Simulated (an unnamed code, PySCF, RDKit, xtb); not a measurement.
# Which structure has the formula AlBNH3F+?

Only the formula AlBNH3F+ is given (charge +1). Aim: find the structure of lowest free energy at 298.15 K, then its properties.

The funnel: GFN2-xTB relaxations, single points with a density functional, relaxations at BLYP-D3(BJ)/def2-SVP, harmonic vibrations, and a last energy at a higher level. All values are calculated.

7 further runs of the same task are left out: 7 set aside as unsound or not needed.

## (1) Drawing up candidates

A program enumerates the bonding patterns with one Lewis structure each (two rings at most, one unusual centre or charged pair), with their diastereomers. O–O, O–halogen and N–halogen bonds and N–N–N chains are not drawn. That gives 24 candidates.

c005 [B][NH2+][AlH][F] (triplet); c019 B=[NH+][AlH][F]; c086 [B][Al]([NH3+])[F]; c186 [NH2+]=[B][AlH][F]; c208 FB[NH][AlH+]; c232 [NH2][Al+][BH]F; c267 N[BH][Al+][F]; c300 F/B=[NH+]/[AlH2]; c406 [F][Al]1[BH][NH2+]1; c433 F[B@@H-]1[NH2+][Al+]1; c470 FB[NH2+][Al]; c528 [B][NH2+][AlH][F]; c559 [NH3+][B](F)[Al] (triplet); c589 N[B](F)[AlH+]; c605 F[B]1[NH2+][AlH]1; c648 B[NH][Al+][F]; c695 [B+]=[NH+][AlH2-][F]; c777 [NH3+][B](F)[Al]; c786 [F][Al@@H-]1[B+][NH2+]1; c814 [NH2][AlH][B+]F; c863 [B][Al]([NH3+])[F] (triplet); c867 F/B=[NH+]\[AlH2]; c885 [BH+][Al]([NH2])[F]; c915 FB[NH2+][Al] (triplet).

Candidates are built by distance geometry, with a force field where one applies, in up to four conformers (letters a to d). 6 starts with atoms placed at random are added, to find patterns that the rules miss.

## (2) First filter: tight binding

All 45 starts are relaxed the same way. One of them, c986 (atoms placed at random), in full:

start.xyz reads:

```xyz
7
c986
Al    -0.245330    -0.027990     1.467000
B     -2.123440     0.469720    -0.742720
F     -0.001930    -0.717850    -0.527520
N     -1.668640    -0.000990     0.655940
H     -0.705220     0.154090    -0.082630
H      1.255820    -0.916840     1.195640
H      1.655260     0.322080     0.521420
```

Run with:

```bash
xtb start.xyz --gfn 2 --opt --chrg 1
```

What it wrote, cut to the lines that bear on the results:

```text
* xtb version 6.7.1
[...]
          :  # basis functions                  25          :
[...]
          :  # electrons                        20          :
[...]
          :  Hamiltonian                  GFN2-xTB          :
[...]
          :  net charge                          1          :
          :  unpaired electrons                  0          :
[...]
   *** convergence criteria satisfied after 25 iterations ***
[...]
   *** GEOMETRY OPTIMIZATION CONVERGED AFTER 63 ITERATIONS ***
[...]
   *** convergence criteria satisfied after 3 iterations ***
[...]
         ::                     SUMMARY                     ::
         :::::::::::::::::::::::::::::::::::::::::::::::::::::
         :: total energy             -11.083142368857 Eh    ::
         :: gradient norm              0.001600461216 Eh/a0 ::
         :: HOMO-LUMO gap              3.750968995333 eV    ::
         ::.................................................::
         :: SCC energy               -11.220429361126 Eh    ::
         :: -> isotropic ES            0.144338439442 Eh    ::
         :: -> anisotropic ES         -0.015865944256 Eh    ::
         :: -> anisotropic XC          0.005780949335 Eh    ::
         :: -> dispersion             -0.002399116582 Eh    ::
         :: repulsion energy           0.137286992269 Eh    ::
         :: add. restraining           0.000000000000 Eh    ::
         :: total charge               1.000000000000 e     ::
         :::::::::::::::::::::::::::::::::::::::::::::::::::::
[...]
        10        2.0000           -0.6334749             -17.2377 (HOMO)
        11                         -0.4956294             -13.4868 (LUMO)
[...]
          | TOTAL ENERGY              -11.083142368857 Eh   |
          | GRADIENT NORM               0.001600461216 Eh/α |
          | HOMO-LUMO GAP               3.750968995333 eV   |
           -------------------------------------------------
[...]
```

## (3) Distinct minima at GFN2-xTB

45 of the 45 relaxations converged; 19 ended on a minimum already found. 26 distinct structures remain, the lowest 22 here:

```tsv
label	start	SMILES after	spin	energy (kcal/mol)	note
c850	random and drawn	B=[NH+][AlH][F]	singlet	0.0	
c695a	drawn	B=[NH+][AlH][F]	singlet	0.0	bonds changed
c406a	drawn	N[BH][Al+][F]	singlet	7.2	bonds changed
c426	random and drawn	[BH]1[NH][AlH][F]1 ‡	singlet	9.1	
c648a	drawn	B[NH][Al+][F]	singlet	19.0	
c239	random	[H][H][Al]([F])[N][BH] ‡	singlet	22.9	
c433a	drawn	[NH2][BH][F][Al] ‡	singlet	26.4	bonds changed
c186c	drawn	[NH2+]=[B][AlH][F]	singlet	31.1	
c300a	drawn	F/B=[NH+]/[AlH2]	singlet	31.2	
c186b	drawn	[NH2+]=[B][AlH][F]	singlet	31.9	
c967	random and drawn	FB[NH][AlH+]	singlet	32.4	
c986	random	[H][H].[NH][B][Al][F] ‡	singlet	41.3	loosely bound
c232a	drawn	[NH2][Al+][BH]F	singlet	46.7	
c605a	drawn	F[B]1[NH2+][AlH]1	singlet	64.2	
c814a	drawn	[NH2][AlH][B+]F	singlet	71.1	
c814b	drawn	[NH2][AlH][B+]F	singlet	71.1	
c915a	drawn	N[BH][Al+][F]	triplet	75.5	bonds changed
c915b	drawn	N[BH][Al+][F]	triplet	75.6	bonds changed
c005a	drawn	[NH2+]=[B][AlH][F]	triplet	86.3	bonds changed
c005b	drawn	[NH2+]=[B][AlH][F]	triplet	88.1	bonds changed
c559b	drawn	[NH3][B][Al][F] ‡	triplet	91.4	bonds changed
c559a	drawn	[NH3][B][Al][F] ‡	triplet	91.6	bonds changed
```

‡ marks the bonded skeleton alone, with all bonds drawn single: no Lewis structure was assigned that passes a check against the bond lengths.

GFN2-xTB has no spin polarisation, so it can't rank spin states and is rough for open shells.

## (4) Single points on the low minima

A choice of the minima (the low ones first, few conformers of a pattern, up to a cap) and the lowest that fell apart get a single point at r2SCAN-D4/def2-SVP on the tight-binding geometry, and one at HF/STO-3G for comparison. The lowest singlets are also tried as triplets at the same geometry (label ending in t). The first, c850:

input.yaml reads:

```yaml
crystal:
  periodic: [false, false, false]
  atoms:
    - {symbol: Al, position_ang: [0.346070, 0.608613, 0.612144]}
    - {symbol: B, position_ang: [-0.830242, -0.959678, -1.527404]}
    - {symbol: F, position_ang: [0.521986, 1.872608, -0.388482]}
    - {symbol: N, position_ang: [-0.474053, -0.939250, -0.287730]}
    - {symbol: H, position_ang: [-0.547367, -1.673102, 0.417836]}
    - {symbol: H, position_ang: [0.659091, 0.344020, 2.046642]}
    - {symbol: H, position_ang: [-1.114795, -0.886423, -2.637346]}
basis:
  gaussian:
    orbitals: def2-SVP
total_charge: 1
magnetization:
  spin_polarized: false
hamiltonian:
  xc: r2scan
  dispersion: d4
scf:
  lower_state_search: "off"
output:
  orbitals: {seedname: orbitals}
```

Run with:

```bash
dft run input.yaml --threads 1 --pin off --max-ram 2610MiB --events-out events.jsonl --progress --plain --runs-dir runs
```

What it wrote, cut to the lines that bear on the results:

```text
Warning: RAYON_NUM_THREADS=1 ignored (pool sized by the plan → 1); use --threads N
Functional definition: r2SCAN
  name "r2SCAN"
[...]
841 factors; their error is unknown
[...]
mean field -11514.77221960 eV, -423.1600740772 hartree, gradient 2.5e-6 eV, S^2 0.000000; 0 other end points of the search recorded, 0 dependent functions left out
reference -11514.77223203 eV, -423.1600745341 hartree; 18, 18 occupied and 57, 57 virtual orbitals, 841 factors
Total energy: -11514.79492479 eV, -423.1609084776 hartree
Checks for a lower state left out: stability, starts, cluster_reference, orbital_swaps, neighbouring_geometries, increment
```

Run time: 0.99 s. Hardware: 1 thread of Intel Xeon 6975P-C (Granite Rapids), shared host.

Relative energies in kcal/mol, each column from its lowest structure that stays in one piece:

```tsv
label	SMILES	spin	GFN2-xTB	HF/STO-3G	r2SCAN-D4/def2-SVP
c426	[BH]1[NH][AlH][F]1 ‡	singlet	9.1	0.0	0.0
c850	B=[NH+][AlH][F]	singlet	0.0	52.4	14.3
c695a	B=[NH+][AlH][F]	singlet	0.0	53.5	15.1
c406a	N[BH][Al+][F]	singlet	7.2	46.7	15.9
c648a	B[NH][Al+][F]	singlet	19.0	49.3	26.9
c239	[H][H][Al]([F])[N][BH] ‡	singlet	22.9	105.3	45.9
c426t	[BH]1[NH][AlH][F]1 ‡	triplet	–	–	142.1
c850t	B=[NH+][AlH][F]	triplet	–	–	150.8
```

‡ marks the bonded skeleton alone, with all bonds drawn single: no Lewis structure was assigned that passes a check against the bond lengths.

## (5) Patterns that tight binding lost

Some ordinary bonding patterns rearranged or fell apart under GFN2-xTB. Their starts are relaxed at r2SCAN-D4/def2-SVP instead (label ending in r). The first, c589ar:

input.yaml reads:

```yaml
crystal:
  periodic: [false, false, false]
  atoms:
    - {symbol: Al, position_ang: [0.399067, -0.511612, 2.718067]}
    - {symbol: B, position_ang: [0.014480, 0.653153, 1.127909]}
    - {symbol: F, position_ang: [0.304267, 0.097923, -0.200665]}
    - {symbol: N, position_ang: [-0.455326, 2.095077, 1.197699]}
    - {symbol: H, position_ang: [0.285844, 2.722794, 0.804528]}
    - {symbol: H, position_ang: [-0.570608, 2.352638, 2.201121]}
    - {symbol: H, position_ang: [0.636860, -1.424892, 4.058930]}
basis:
  gaussian: {orbitals: def2-SVP}
total_charge: 1
hamiltonian: {xc: {name: r2SCAN}, dispersion: d4}
scf: {lower_state_search: "off"}
relax: {f_tol: 0.01}
output: {orbitals: {seedname: orbitals}}
```

Run with:

```bash
dft run input.yaml --threads 1 --pin off --max-ram 2610MiB --events-out events.jsonl --progress --plain --runs-dir runs
```

What it wrote, cut to the lines that bear on the results:

```text
Warning: RAYON_NUM_THREADS=1 ignored (pool sized by the plan → 1); use --threads N
[...]
[... 2 set-up lines as earlier in the session ...]
[...]
841 factors; their error is unknown
[...]
mean field -11512.88576681 eV, -423.0907482160 hartree, gradient 5.7e-6 eV, S^2 0.000000; 0 other end points of the search recorded, 0 dependent functions left out
[...]
reference -11512.88577771 eV, -423.0907486164 hartree; 18, 18 occupied and 57, 57 virtual orbitals, 841 factors
[...]
Atom 3 at    -0.188111     2.088487     1.295458 Å, force    -0.000531     0.003334    -0.000927 eV/Å
Atom 4 at    -0.265331     2.676298     0.463879 Å, force    -0.000798     0.002515    -0.000628 eV/Å
Atom 5 at    -0.386118     2.585730     2.156650 Å, force    -0.000020     0.000732    -0.001928 eV/Å
Atom 6 at     0.533227    -1.679436     3.968829 Å, force    -0.000286     0.002419    -0.003386 eV/Å
Dipole moment:    -0.060671    -0.092780     0.992813 e Å
Checks for a lower state left out: stability, starts, cluster_reference, orbital_swaps, neighbouring_geometries, increment
```

Wall time 13 s (1 thread of Intel Xeon 6975P-C (Granite Rapids), shared host).

Energies at r2SCAN-D4/def2-SVP after that relaxation, from the lowest structure of the screen (which was not relaxed at this level):

```tsv
label	SMILES	spin	energy (kcal/mol)
c589ar	N[B](F)[AlH+]	singlet	25.4
c885ar	[BH+][Al]([NH2])[F]	singlet	74.4
```

## (6) Relaxing the best candidates

4 candidates are relaxed at BLYP-D3(BJ)/def2-SVP (chosen among the lowest in one piece). The first, c426:

input.yaml reads:

```yaml
crystal:
  periodic: [false, false, false]
  atoms:
    - {symbol: Al, position_ang: [-0.107873, 0.479378, -0.351021]}
    - {symbol: B, position_ang: [-0.347630, -0.671269, 1.648185]}
    - {symbol: F, position_ang: [-0.711438, 0.762167, 1.302437]}
    - {symbol: N, position_ang: [0.178726, -1.148979, 0.462780]}
    - {symbol: H, position_ang: [-0.076685, 1.455467, -1.482035]}
    - {symbol: H, position_ang: [0.533773, -2.089898, 0.324234]}
    - {symbol: H, position_ang: [-0.563083, -1.029326, 2.728981]}
basis:
  gaussian:
    orbitals: def2-SVP
relax:
  f_tol: 0.003
magnetization:
  spin_polarized: false
total_charge: 1
hamiltonian:
  xc: {name: BLYP}
  dispersion: d3bj
scf:
  lower_state_search: "off"
```

Run with:

```bash
dft run input.yaml --threads 1 --pin off --max-ram 2610MiB --events-out events.jsonl --progress --plain --runs-dir runs
```

What it wrote, cut to the lines that bear on the results:

```text
Warning: RAYON_NUM_THREADS=1 ignored (pool sized by the plan → 1); use --threads N
[...]
Functional definition: BLYP
  name "BLYP"
[...]
841 factors; their error is unknown
[...]
mean field -11517.58803606 eV, -423.2635534235 hartree, gradient 2.7e-6 eV, S^2 0.000000; 0 other end points of the search recorded, 0 dependent functions left out
[...]
reference -11517.58834827 eV, -423.2635648971 hartree; 18, 18 occupied and 57, 57 virtual orbitals, 841 factors
[...]
Atom 3 at     0.169449    -1.125746     0.468335 Å, force     0.000526    -0.000198    -0.001359 eV/Å
Atom 4 at    -0.062626     1.481955    -1.558968 Å, force     0.000099    -0.000270     0.000086 eV/Å
Atom 5 at     0.534243    -2.066625     0.292799 Å, force    -0.000167     0.000261     0.000256 eV/Å
Atom 6 at    -0.572119    -1.057576     2.787815 Å, force     0.000224    -0.000084    -0.000280 eV/Å
Dipole moment:     0.191017    -0.131185    -0.476628 e Å
Checks for a lower state left out: stability, starts, cluster_reference, orbital_swaps, neighbouring_geometries, increment
```

Run time: 8.7 s. Hardware: 1 thread of Intel Xeon 6975P-C (Granite Rapids), shared host.

Energy change by step (eV): 0.0000, -0.0904, -0.1272, -0.1291, -0.1258, -0.1352, -0.1353, -0.1354, -0.1354, -0.1354.

After the run. Bond lengths: Al1–F3 1.899 Å, B2–F3 1.515 Å, Al1–N4 1.815 Å, B2–N4 1.391 Å, Al1–H5 1.555 Å, N4–H6 1.024 Å, B2–H7 1.193 Å. Angles: Al1–F3–B2 87.5°, F3–Al1–N4 75.2°, F3–B2–N4 102.5°, Al1–N4–B2 94.8°, F3–Al1–H5 126.1°, N4–Al1–H5 158.6°, F3–B2–H7 116.7°, N4–B2–H7 140.9°, Al1–N4–H6 139.9°, B2–N4–H6 125.3°.

## (7) After refinement

```tsv
label	spin	r2SCAN-D4/def2-SVP (kcal/mol)	BLYP-D3(BJ)/def2-SVP, relaxed (kcal/mol)	time	note
c850	singlet	14.3	0.0	20 s	same minimum as c426
c426	singlet	0.0	0.0	8.7 s	
c695a	singlet	15.1	11.7	7.8 s	
c406a	singlet	15.9	12.0	6.9 s
```

c850: Bond lengths: Al1–F3 1.899 Å, B2–F3 1.515 Å, Al1–N4 1.815 Å, B2–N4 1.392 Å, N4–H5 1.024 Å, Al1–H6 1.555 Å, B2–H7 1.193 Å. Angles: Al1–F3–B2 87.5°, F3–Al1–N4 75.2°, F3–B2–N4 102.5°, Al1–N4–B2 94.8°, F3–Al1–H6 126.1°, N4–Al1–H6 158.6°, F3–B2–H7 116.7°, N4–B2–H7 140.9°, Al1–N4–H5 139.9°, B2–N4–H5 125.3°.

c426: Bond lengths: Al1–F3 1.899 Å, B2–F3 1.515 Å, Al1–N4 1.815 Å, B2–N4 1.391 Å, Al1–H5 1.555 Å, N4–H6 1.024 Å, B2–H7 1.193 Å. Angles: Al1–F3–B2 87.5°, F3–Al1–N4 75.2°, F3–B2–N4 102.5°, Al1–N4–B2 94.8°, F3–Al1–H5 126.1°, N4–Al1–H5 158.6°, F3–B2–H7 116.7°, N4–B2–H7 140.9°, Al1–N4–H6 139.9°, B2–N4–H6 125.3°.

c695a: Bond lengths: Al1–F3 1.654 Å, Al1–N4 1.949 Å, B2–N4 1.311 Å, N4–H5 1.039 Å, Al1–H6 1.555 Å, B2–H7 1.188 Å. Angles: F3–Al1–N4 104.8°, Al1–N4–B2 130.6°, F3–Al1–H6 137.6°, N4–Al1–H6 117.6°, Al1–N4–H5 109.6°, B2–N4–H5 119.8°, N4–B2–H7 176.4°.

c406a: Bond lengths: Al1–B2 2.155 Å, Al1–F3 1.646 Å, B2–N4 1.373 Å, B2–H5 1.205 Å, N4–H6 1.030 Å, N4–H7 1.024 Å. Angles: Al1–B2–N4 123.0°, B2–Al1–F3 172.1°, Al1–B2–H5 110.6°, N4–B2–H5 126.4°, B2–N4–H6 119.8°, B2–N4–H7 127.9°, H6–N4–H7 112.3°.

## (8) Harmonic analysis of the finalists

The lowest few in one piece go on as finalists. Harmonic vibrations at BLYP-D3(BJ)/def2-SVP test each finalist and give the zero-point energy and the thermal terms. The first, c426:

input.yaml reads:

```yaml
crystal:
  periodic: [false, false, false]
  atoms:
    - symbol: Al
      position_ang: [-0.081969, 0.449232, -0.396973]
    - symbol: B
      position_ang: [-0.352998, -0.678819, 1.678102]
    - symbol: F
      position_ang: [-0.728190, 0.755117, 1.362451]
    - symbol: N
      position_ang: [0.169449, -1.125746, 0.468335]
    - symbol: H
      position_ang: [-0.062626, 1.481955, -1.558968]
    - symbol: H
      position_ang: [0.534243, -2.066625, 0.292799]
    - symbol: H
      position_ang: [-0.572119, -1.057576, 2.787815]
basis:
  gaussian: {orbitals: def2-SVP}
total_charge: 1
hamiltonian: {xc: {name: BLYP}, dispersion: d3bj}
scf: {lower_state_search: "off"}
phonons: {}
```

Run with:

```bash
dft run input.yaml --threads 1 --pin off --max-ram 2610MiB --events-out events.jsonl --progress --plain --runs-dir runs
```

What it wrote, cut to the lines that bear on the results:

```text
Warning: RAYON_NUM_THREADS=1 ignored (pool sized by the plan → 1); use --threads N
[... 2 set-up lines as earlier in the session ...]
[...]
841 factors; their error is unknown
[...]
mean field -11517.72442174 eV, -423.2685655049 hartree, gradient 8.2e-7 eV, S^2 0.000000; 0 other end points of the search recorded, 0 dependent functions left out
[...]
reference -11517.72473341 eV, -423.2685769585 hartree; 18, 18 occupied and 57, 57 virtual orbitals, 841 factors
[...]
Atom 5 at     0.534243    -2.066625     0.292799 Å, force    -0.000152     0.000239     0.000228 eV/Å
Atom 6 at    -0.572119    -1.057576     2.787815 Å, force     0.000223    -0.000080    -0.000278 eV/Å
Dipole moment:     0.191018    -0.131185    -0.476629 e Å
Vibrations: 236.44 360.31 427.35 462.11 576.66 704.46 746.82 811.87 822.45 910.26 1079.98 1323.94 2044.87 2732.82 3518.21 cm⁻¹, zero-point energy 1.038898 eV
Checks for a lower state left out: stability, starts, cluster_reference, orbital_swaps, neighbouring_geometries, increment
```

Wall time 24 s (1 thread of Intel Xeon 6975P-C (Granite Rapids), shared host).

## (9) Thermal terms of the finalists

At 298.15 K and 1 atm, ideal gas, rigid rotor and harmonic oscillator:

```tsv
label	SMILES	spin	point group	lowest mode (cm⁻¹)	zero-point (kcal/mol)	G − E (kcal/mol)
c426	[BH]1[NH][AlH][F]1 ‡	singlet	Cs	236	24.0	6.9
c695a	B=[NH+][AlH][F]	singlet	Cs	101	22.3	4.2
c406a	N[BH][Al+][F]	singlet	Cs	84	26.0	7.8
```

‡ marks the bonded skeleton alone, with all bonds drawn single: no Lewis structure was assigned that passes a check against the bond lengths.

## (10) Energies at the top level

Each finalist gets a single point at CCSD(T)/def2-TZVP.

c426, CCSD(T)/def2-TZVP:

input.yaml reads:

```yaml
crystal:
  periodic: [false, false, false]
  atoms:
    - {symbol: Al, position_ang: [-0.081969, 0.449232, -0.396973]}
    - {symbol: B, position_ang: [-0.352998, -0.678819, 1.678102]}
    - {symbol: F, position_ang: [-0.728190, 0.755117, 1.362451]}
    - {symbol: N, position_ang: [0.169449, -1.125746, 0.468335]}
    - {symbol: H, position_ang: [-0.062626, 1.481955, -1.558968]}
    - {symbol: H, position_ang: [0.534243, -2.066625, 0.292799]}
    - {symbol: H, position_ang: [-0.572119, -1.057576, 2.787815]}
basis:
  gaussian:
    orbitals: def2-TZVP
total_charge: 1
correlation:
  method: ccsd_t
  frozen_orbitals: {"N": 1, H: 0, Al: 5, B: 1, F: 1}
```

Run with:

```bash
dft run input.yaml --threads 1 --pin off --max-ram 2610MiB --events-out events.jsonl --progress --plain --runs-dir runs
```

What it wrote, cut to the lines that bear on the results:

```text
Warning: RAYON_NUM_THREADS=1 ignored (pool sized by the plan → 1); use --threads N
Functional definition: HF
  name "HF"
[...]
978 factors; integrals over basis functions are off by at most 1.1e-3 eV
[...]
mean field -11488.51747971 eV, -422.1952301825 hartree, gradient 6.4e-6 eV, S^2 0.000000; 0 other end points of the search recorded, 0 dependent functions left out
8 core orbitals not correlated: weight in the atoms' cores, before any rotation towards them, 1.000 or more for the frozen orbitals, at most 0.000 for the correlated occupied ones
reference -11488.51747971 eV, -422.1952301825 hartree; 10, 10 occupied and 130, 130 virtual orbitals, 978 factors
second order -16.34544559 eV of doubles, -0.00000000 eV of singles
cycle   1  -16.44473004 eV  change   -9.9e-2 eV  update   8.9e-2
[...]
cycle  10  -16.93180329 eV  change    3.1e-6 eV  update   7.6e-6
perturbative correction -0.59084470 eV, -0.0217131422 hartree
Total energy: -11506.04012770 eV, -422.8391756187 hartree
```

It took 13 s on 1 thread of Intel Xeon 6975P-C (Granite Rapids), shared host; peak memory 1 GiB.

## (11) c695a at CCSD(T)/def2-TZVP

input.yaml reads:

```yaml
crystal:
  periodic: [false, false, false]
  atoms:
    - {symbol: Al, position_ang: [0.233430, 0.228386, 0.487257]}
    - {symbol: B, position_ang: [0.373520, 1.629265, 3.106423]}
    - {symbol: F, position_ang: [-1.161726, -0.348434, -0.188047]}
    - {symbol: "N", position_ang: [-0.325430, 1.027753, 2.174548]}
    - {symbol: H, position_ang: [-1.353081, 0.923259, 2.286529]}
    - {symbol: H, position_ang: [1.745751, 0.281038, 0.131075]}
    - {symbol: H, position_ang: [1.068664, 2.162261, 3.909242]}
basis:
  gaussian:
    orbitals: def2-TZVP
correlation:
  method: ccsd_t
  frozen_orbitals: {"N": 1, H: 0, Al: 5, B: 1, F: 1}
total_charge: 1
```

Run with:

```bash
dft run input.yaml --threads 1 --pin off --max-ram 2610MiB --events-out events.jsonl --progress --plain --runs-dir runs
```

What it wrote, cut to the lines that bear on the results:

```text
Warning: RAYON_NUM_THREADS=1 ignored (pool sized by the plan → 1); use --threads N
[... 2 set-up lines as earlier in the session ...]
[...]
980 factors; integrals over basis functions are off by at most 1.5e-3 eV
[...]
mean field -11488.28506273 eV, -422.1866890162 hartree, gradient 7.9e-6 eV, S^2 0.000000; 0 other end points of the search recorded, 0 dependent functions left out
8 core orbitals not correlated: weight in the atoms' cores, before any rotation towards them, 1.000 or more for the frozen orbitals, at most 0.000 for the correlated occupied ones
reference -11488.28506273 eV, -422.1866890162 hartree; 10, 10 occupied and 130, 130 virtual orbitals, 980 factors
second order -16.13917352 eV of doubles, -0.00000000 eV of singles
cycle   1  -16.23912088 eV  change   -1.0e-1 eV  update   9.5e-2
[...]
cycle  11  -16.73790110 eV  change    1.9e-5 eV  update   5.6e-6
perturbative correction -0.57374441 eV, -0.0210847183 hartree
Total energy: -11505.59670825 eV, -422.8228802547 hartree
```

Run time: 14 s. Hardware: 1 thread of Intel Xeon 6975P-C (Granite Rapids), shared host; peak memory 1 GiB.

[end of part 1 of 2]
